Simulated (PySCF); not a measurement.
# DyF6 (-3): ligand-field states, part 2 of 2

PySCF 2.14.0. Atoms count from 0. The steps go on from the part before.

### 5 Ligand-field states: state-averaged CASSCF (axial bond length × 1.05) in water

Job settings and geometry (Å):

```
{"job": {"kind": "lf", "basis": {"metal": "x2c-TZVPall", "ligand": "x2c-SVPall"}, "nevpt": false, "solvent": "water", "roots": {"6": 21, "4": 128, "2": 130}, "reuse": true}, "charge": -3, "metal": "Dy", "open_shell": "f9"}
Dy     0.000000     0.000000     0.000000
F      0.000000     0.000000     2.322600
F      0.000000     0.000000    -2.322600
F      2.212000     0.000000     0.000000
F     -2.212000     0.000000     0.000000
F      0.000000     2.212000     0.000000
F     -0.000000    -2.212000     0.000000
```

With the program's defaults for keys left out, this is: state-averaged CASSCF of the metal f shell, state-interaction spin-orbit coupling.

Output:

```text
basis functions 188, electrons 123, active (9e, 7o)
start from the orbitals of the previous structure
stage 1: DIIS on the effective Fock matrix, level shift 0.30
cycle   1  E = -12749.4720907467  dE = -1.275e+04  max|g| = 2.475e+01
cycle   2  E = -12750.4347792196  dE = -9.627e-01  max|g| = 4.130e-01
cycle   3  E = -12750.4635166034  dE = -2.874e-02  max|g| = 1.482e-01
cycle   4  E = -12750.3792907325  dE =  8.423e-02  max|g| = 3.062e-01
cycle   5  E = -12750.4203880874  dE = -4.110e-02  max|g| = 2.477e-01
cycle   6  E = -12750.4216775247  dE = -1.289e-03  max|g| = 2.373e-01
cycle   7  E = -12750.4299716561  dE = -8.294e-03  max|g| = 2.018e-01
cycle   8  E = -12750.4399739991  dE = -1.000e-02  max|g| = 2.297e-01
cycle   9  E = -12750.4374274667  dE =  2.547e-03  max|g| = 2.555e-01
cycle  10  E = -12750.4332187819  dE =  4.209e-03  max|g| = 2.810e-01
cycle  11  E = -12750.4195575011  dE =  1.366e-02  max|g| = 3.300e-01
cycle  12  E = -12750.3665010927  dE =  5.306e-02  max|g| = 4.206e-01
cycle  13  E = -12749.9979562397  dE =  3.685e-01  max|g| = 7.115e-01
cycle  14  E = -12749.0988407270  dE =  8.991e-01  max|g| = 1.053e+00
cycle  15  E = -12746.5001702060  dE =  2.599e+00  max|g| = 1.599e+00
stage 2: quasi-Newton rotations from the point of smallest gradient
cycle  17  E = -12750.4861415827  dE = -2.262e-02  max|g| = 6.679e-02
cycle  18  E = -12750.4875946394  dE = -1.453e-03  max|g| = 5.973e-02
cycle  19  E = -12750.4891099868  dE = -1.515e-03  max|g| = 2.246e-03
cycle  20  E = -12750.4891219307  dE = -1.194e-05  max|g| = 1.816e-03
cycle  21  E = -12750.4891242078  dE = -2.277e-06  max|g| = 3.163e-04
cycle  22  E = -12750.4891243371  dE = -1.292e-07  max|g| = 7.186e-05
cycle  23  E = -12750.4891243452  dE = -8.171e-09  max|g| = 1.578e-05
cycle  24  E = -12750.4891243455  dE = -2.892e-10  max|g| = 2.638e-06
converged average energy = -12750.4891243455

 mult deg   label        CASSCF/cm-1   NEVPT2/cm-1
   6   1   6A2u                0.0
   6   2   6Eu                59.7
   6   1   6B2u              306.1
   6   2   6Eu               532.0
   6   1   6B1u              595.8
   6   2   6Eu               731.0
   6   1   6A1u              781.1
   6   1   6A2u              853.7
   6   2   6Eu              7702.5
   6   1   6A2u             7781.5
   6   1   6B2u             7967.1
   6   2   6Eu              7985.5
   6   1   6B1u             8179.6
   4   1   4A1u            24757.6
   4   2   4Eu             24780.5
   4   1   4B1u            24814.1
   4   2   4Eu             24894.9
   4   1   4B2u            24905.0
   4   1   4A2u            24918.0
   4   1   4B1u            24943.7
   4   1   4B2u            24958.3
   4   2   4Eu             24968.1
   4   2   4Eu             25071.4
   4   1   4A2u            25153.2
   4   1   4B2u            25173.4
   4   2   4Eu             25196.6
   4   1   4A1u            25248.7
   4   2   4Eu             25341.3
   4   1   4A2u            25347.0
   4   1   4B2u            25407.3
   4   2   4Eu             25440.2
   4   1   4A1u            25449.9
   4   1   4A2u            25473.8
   4   1   4B1u            25563.8
   4   2   4Eu             25584.3
   4   1   4A1u            25592.4
   4   2   4Eu             25627.3
   4   1   4B1u            25657.8
   4   1   4B2u            25685.9
   4   3   4T2u            25731.3
   4   1   4B1u            25907.7
   4   1   4A1u            26427.1
   4   2   4Eu             26449.1
   4   1   4B1u            26481.0
   4   1   4B2u            26494.9
   4   1   4A1u            26569.1
   4   1   4A2u            26583.4
   4   2   4Eu             26604.8
   4   1   4B1u            29786.1
   4   2   4Eu             29798.7
   4   2   4Eu             29817.4
   4   1   4A2u            29821.7
   4   1   4B2u            29822.6
   4   1   4A1u            29841.0
   4   1   4A2u            29852.3
   4   2   4Eu             29887.6
   4   2   4Eu             29898.0
   4   1   4B1u            29911.9
   4   1   4B2u            29914.6
   4   1   4B2u            31118.5

spin-orbit levels / cm-1
      0.00  x2  6Eu 0.40 6A2u 0.34 6B2u 0.13
     30.57  x2  6Eu 0.42 6B2u 0.23 6A2u 0.23
    250.24  x2  6Eu 0.32 6B1u 0.21 6A2u 0.16
    264.21  x2  6Eu 0.42 6Eu 0.34 6Eu 0.07
    450.57  x2  6Eu 0.32 6Eu 0.24 6B1u 0.16
    545.31  x2  6Eu 0.41 6B1u 0.17 6A2u 0.14
    564.09  x2  6Eu 0.29 6A1u 0.27 6A2u 0.24
    608.34  x2  6Eu 0.34 6A2u 0.23 6A1u 0.18
   3633.89  x2  6Eu 0.40 6B2u 0.22 6B1u 0.14
   3650.45  x2  6A2u 0.28 6B1u 0.19 6Eu 0.18
   3762.72  x2  6Eu 0.28 6A2u 0.25 6B2u 0.13
   3825.32  x2  6Eu 0.30 6Eu 0.23 6A2u 0.19
   3870.97  x2  6Eu 0.41 6A1u 0.18 6Eu 0.17
   3898.15  x2  6B1u 0.24 6A1u 0.24 6B2u 0.19
   3899.42  x2  6Eu 0.38 6Eu 0.36 6Eu 0.11
   6188.04  x2  6Eu 0.37 6Eu 0.21 6Eu 0.12
   6190.82  x2  6B1u 0.23 6B2u 0.22 6Eu 0.17
   6227.53  x2  6A2u 0.27 6Eu 0.25 6A2u 0.13
   6257.97  x2  6Eu 0.30 6B1u 0.17 6A1u 0.14
   6304.00  x2  6Eu 0.37 6Eu 0.24 6B2u 0.19
   6403.29  x2  6Eu 0.34 6A1u 0.22 6A2u 0.15
   8089.27  x2  6Eu 0.25 6Eu 0.22 6B1u 0.17
   8096.73  x2  6Eu 0.20 6A2u 0.19 6Eu 0.15
   8142.02  x2  6Eu 0.23 6A2u 0.16 6Eu 0.15
   8189.63  x2  6Eu 0.29 6Eu 0.26 6Eu 0.15
   8316.09  x2  6Eu 0.32 6A2u 0.17 6Eu 0.16
   9582.06  x2  6Eu 0.24 6Eu 0.23 6B1u 0.18
   9596.28  x2  6Eu 0.23 6A2u 0.18 6A2u 0.16
   9662.16  x2  6Eu 0.27 6Eu 0.22 6Eu 0.15
   9788.27  x2  6Eu 0.32 6Eu 0.17 6A2u 0.14
```

Run time: 19 s. Hardware: 1 thread of AMD EPYC 9R14, shared host; peak memory 0.6 GiB.

Warnings kept with the result: spin Hamiltonian not valid, low-lying orbital states.

Key values:

```
             quantity      value
spin-orbit constant ζ  1938 cm⁻¹
```

Powder susceptibility:

```
T (K)  χT (cm³ K/mol)  μ(eff)
    2           7.220    7.60
   20          11.143    9.44
  100          13.023   10.21
  300          13.736   10.48
```

### 6 Ligand-field states: state-averaged CASSCF (axial bond length × 1.1) in water

Settings changed since step 5:

```diff
@@ -2,4 +2,4 @@
 Dy     0.000000     0.000000     0.000000
-F      0.000000     0.000000     2.322600
-F      0.000000     0.000000    -2.322600
+F      0.000000     0.000000     2.433200
+F      0.000000     0.000000    -2.433200
 F      2.212000     0.000000     0.000000
```

With the program's defaults for keys left out, this is: state-averaged CASSCF of the metal f shell, state-interaction spin-orbit coupling.

Output:

```text
basis functions 188, electrons 123, active (9e, 7o)
start from the orbitals of the previous structure
stage 1: DIIS on the effective Fock matrix, level shift 0.30
cycle   1  E = -12750.3332908472  dE = -1.275e+04  max|g| = 9.884e+00
cycle   2  E = -12750.4707170732  dE = -1.374e-01  max|g| = 1.465e-01
cycle   3  E = -12750.4724502062  dE = -1.733e-03  max|g| = 8.281e-02
cycle   4  E = -12750.3996532215  dE =  7.280e-02  max|g| = 2.866e-01
cycle   5  E = -12750.2486314681  dE =  1.510e-01  max|g| = 4.861e-01
cycle   6  E = -12749.7294909395  dE =  5.191e-01  max|g| = 8.522e-01
cycle   7  E = -12749.1534333003  dE =  5.761e-01  max|g| = 1.150e+00
cycle   8  E = -12748.3105745362  dE =  8.429e-01  max|g| = 1.434e+00
cycle   9  E = -12747.2060867300  dE =  1.104e+00  max|g| = 1.629e+00
cycle  10  E = -12745.6962805866  dE =  1.510e+00  max|g| = 1.844e+00
cycle  11  E = -12743.9442323556  dE =  1.752e+00  max|g| = 2.253e+00
cycle  12  E = -12742.4833283094  dE =  1.461e+00  max|g| = 2.308e+00
cycle  13  E = -12741.4619309592  dE =  1.021e+00  max|g| = 2.492e+00
cycle  14  E = -12742.4382703287  dE = -9.763e-01  max|g| = 2.414e+00
cycle  15  E = -12743.6952290441  dE = -1.257e+00  max|g| = 2.355e+00
stage 2: quasi-Newton rotations from the point of smallest gradient
cycle  17  E = -12750.4786984177  dE = -6.248e-03  max|g| = 2.220e-02
cycle  18  E = -12750.4788843792  dE = -1.860e-04  max|g| = 2.526e-02
cycle  19  E = -12750.4791210554  dE = -2.367e-04  max|g| = 1.134e-03
cycle  20  E = -12750.4791226740  dE = -1.619e-06  max|g| = 7.106e-04
cycle  21  E = -12750.4791230310  dE = -3.570e-07  max|g| = 1.220e-04
cycle  22  E = -12750.4791230486  dE = -1.766e-08  max|g| = 3.159e-05
cycle  23  E = -12750.4791230500  dE = -1.332e-09  max|g| = 5.037e-06
converged average energy = -12750.4791230500

 mult deg   label        CASSCF/cm-1   NEVPT2/cm-1
   6   1   6A2u                0.0
   6   2   6Eu                69.4
   6   1   6B2u              254.7
   6   1   6B1u              552.4
   6   2   6Eu               673.4
   6   2   6Eu               783.2
   6   1   6A1u              895.5
   6   1   6A2u              960.4
   6   2   6Eu              7738.0
   6   1   6A2u             7885.0
   6   1   6B2u             8011.9
   6   2   6Eu              8044.1
   6   1   6B1u             8221.2
   4   1   4A1u            24781.4
   4   2   4Eu             24805.3
   4   1   4B1u            24843.4
   4   2   4Eu             24946.1
   4   1   4A2u            24974.2
   4   1   4B2u            25007.6
   4   2   4Eu             25046.9
   4   1   4B2u            25056.6
   4   1   4B1u            25077.9
   4   2   4Eu             25123.8
   4   1   4B2u            25257.3
   4   1   4A2u            25270.3
   4   2   4Eu             25278.3
   4   1   4A1u            25289.5
   4   1   4A2u            25367.3
   4   2   4Eu             25372.2
   4   1   4A1u            25430.8
   4   1   4B2u            25463.1
   4   1   4A2u            25482.6
   4   2   4Eu             25520.6
   4   2   4Eu             25610.1
   4   1   4B1u            25617.6
   4   1   4A1u            25668.6
   4   2   4Eu             25676.9
   4   1   4B2u            25720.6
   4   1   4B1u            25752.7
   4   2   4Eu             25815.4
   4   1   4A2u            25822.9
   4   1   4B1u            25906.3
   4   1   4A1u            26437.0
   4   2   4Eu             26458.5
   4   1   4B2u            26500.5
   4   1   4B1u            26553.3
   4   3   4T2u            26697.7
   4   1   4A2u            26711.7
   4   1   4B1u            29816.5
   4   2   4Eu             29825.1
   4   2   4Eu             29858.8
   4   1   4B2u            29859.2
   4   1   4A2u            29862.0
   4   1   4A1u            29865.7
   4   1   4A2u            29887.2
   4   2   4Eu             29940.6
   4   2   4Eu             29970.7
   4   1   4B2u            29995.0
   4   1   4B1u            29996.0
   4   1   4B2u            31195.6

spin-orbit levels / cm-1
      0.00  x2  6Eu 0.44 6A2u 0.34 6B2u 0.13
     28.73  x2  6Eu 0.45 6B2u 0.24 6A2u 0.22
    267.08  x2  6Eu 0.31 6B1u 0.24 6A2u 0.15
    371.95  x2  6Eu 0.23 6Eu 0.22 6B1u 0.19
    563.53  x2  6Eu 0.31 6Eu 0.22 6B1u 0.12
    601.51  x2  6Eu 0.50 6Eu 0.27 6B1u 0.08
    686.82  x2  6Eu 0.29 6A1u 0.21 6A2u 0.21
    723.60  x2  6A2u 0.27 6A1u 0.27 6Eu 0.25
   3628.97  x2  6Eu 0.43 6B2u 0.20 6B1u 0.16
   3655.83  x2  6A2u 0.28 6Eu 0.20 6B1u 0.19
   3780.61  x2  6A2u 0.26 6Eu 0.16 6Eu 0.15
   3869.48  x2  6Eu 0.36 6Eu 0.19 6A2u 0.16
   3971.19  x2  6B1u 0.22 6B2u 0.22 6A1u 0.22
   4029.90  x2  6Eu 0.43 6Eu 0.33 6Eu 0.08
   4074.75  x2  6Eu 0.32 6Eu 0.22 6A1u 0.17
   6187.30  x2  6B1u 0.26 6B2u 0.23 6A2u 0.16
   6202.80  x2  6Eu 0.47 6Eu 0.17 6Eu 0.13
   6269.98  x2  6A2u 0.30 6Eu 0.13 6A2u 0.13
   6332.65  x2  6Eu 0.29 6B1u 0.15 6A1u 0.15
   6412.52  x2  6Eu 0.37 6Eu 0.30 6B2u 0.16
   6572.57  x2  6Eu 0.28 6Eu 0.21 6A1u 0.20
   8103.62  x2  6Eu 0.24 6Eu 0.19 6B1u 0.18
   8126.90  x2  6Eu 0.26 6A2u 0.19 6B2u 0.12
   8207.82  x2  6Eu 0.21 6A2u 0.16 6A2u 0.14
   8284.86  x2  6Eu 0.31 6Eu 0.29 6B1u 0.12
   8458.58  x2  6Eu 0.28 6Eu 0.21 6A2u 0.17
   9595.98  x2  6Eu 0.23 6Eu 0.19 6B1u 0.18
   9634.32  x2  6Eu 0.28 6A2u 0.18 6A2u 0.14
   9758.67  x2  6Eu 0.26 6Eu 0.25 6B1u 0.14
   9927.27  x2  6Eu 0.26 6Eu 0.24 6A1u 0.15
```

Run time: 19 s. Hardware: 1 thread of AMD EPYC 9R14, shared host; peak memory 0.6 GiB.

Warnings kept with the result: spin Hamiltonian not valid, low-lying orbital states.

In short:

```
             quantity      value
spin-orbit constant ζ  1939 cm⁻¹
```

Powder susceptibility:

```
T (K)  χT (cm³ K/mol)  μ(eff)
    2           7.311    7.65
   20          11.324    9.52
  100          13.034   10.21
  300          13.724   10.48
```

### 7 The runs side by side

From the CASSCF states (cm⁻¹; the spread is that of the fitted one-electron ligand-field levels):

```
step                   setting  ground state   next state  orbital spread     ζ  μ(eff), 300 K
   2                  as given          6T1u  6T2u at 390             957  1938          10.47
   3   axial bond length × 0.9           6Eu  6A2u at 404            1900  1934          10.38
   4  axial bond length × 0.95           6Eu  6A2u at 166            1347  1936          10.44
   5  axial bond length × 1.05          6A2u    6Eu at 60            1007  1938          10.48
   6   axial bond length × 1.1          6A2u    6Eu at 69            1086  1939          10.48
```

### 8 Outcome

The summary covers parts 1 to 2.

| quantity | value |
| --- | --- |
| spin-orbit constant ζ (step 2, state-averaged CASSCF in water) | 1938 cm⁻¹ |
| ground multiplicity, μ(eff) at 300 K (step 2, 6 donors at 2.21 Å) | 6, 10.47 μB |
| ground multiplicity, μ(eff) at 300 K (step 3, 6 donors at 1.99 to 2.21 Å) | 6, 10.38 μB |
| ground multiplicity, μ(eff) at 300 K (step 4, 6 donors at 2.10 to 2.21 Å) | 6, 10.44 μB |
| ground multiplicity, μ(eff) at 300 K (step 5, 6 donors at 2.21 to 2.32 Å) | 6, 10.48 μB |
| ground multiplicity, μ(eff) at 300 K (step 6, 6 donors at 2.21 to 2.43 Å) | 6, 10.48 μB |

In step 2, χT goes from 4.70 at 2 K to 13.72 cm³ K/mol at 300 K, as higher levels fill or mix in. The spread of the ligand-field levels runs from 957 cm⁻¹ (as given) to 1900 cm⁻¹ (axial bond length × 0.9); μ(eff) at 300 K: 10.38 to 10.48 μB.
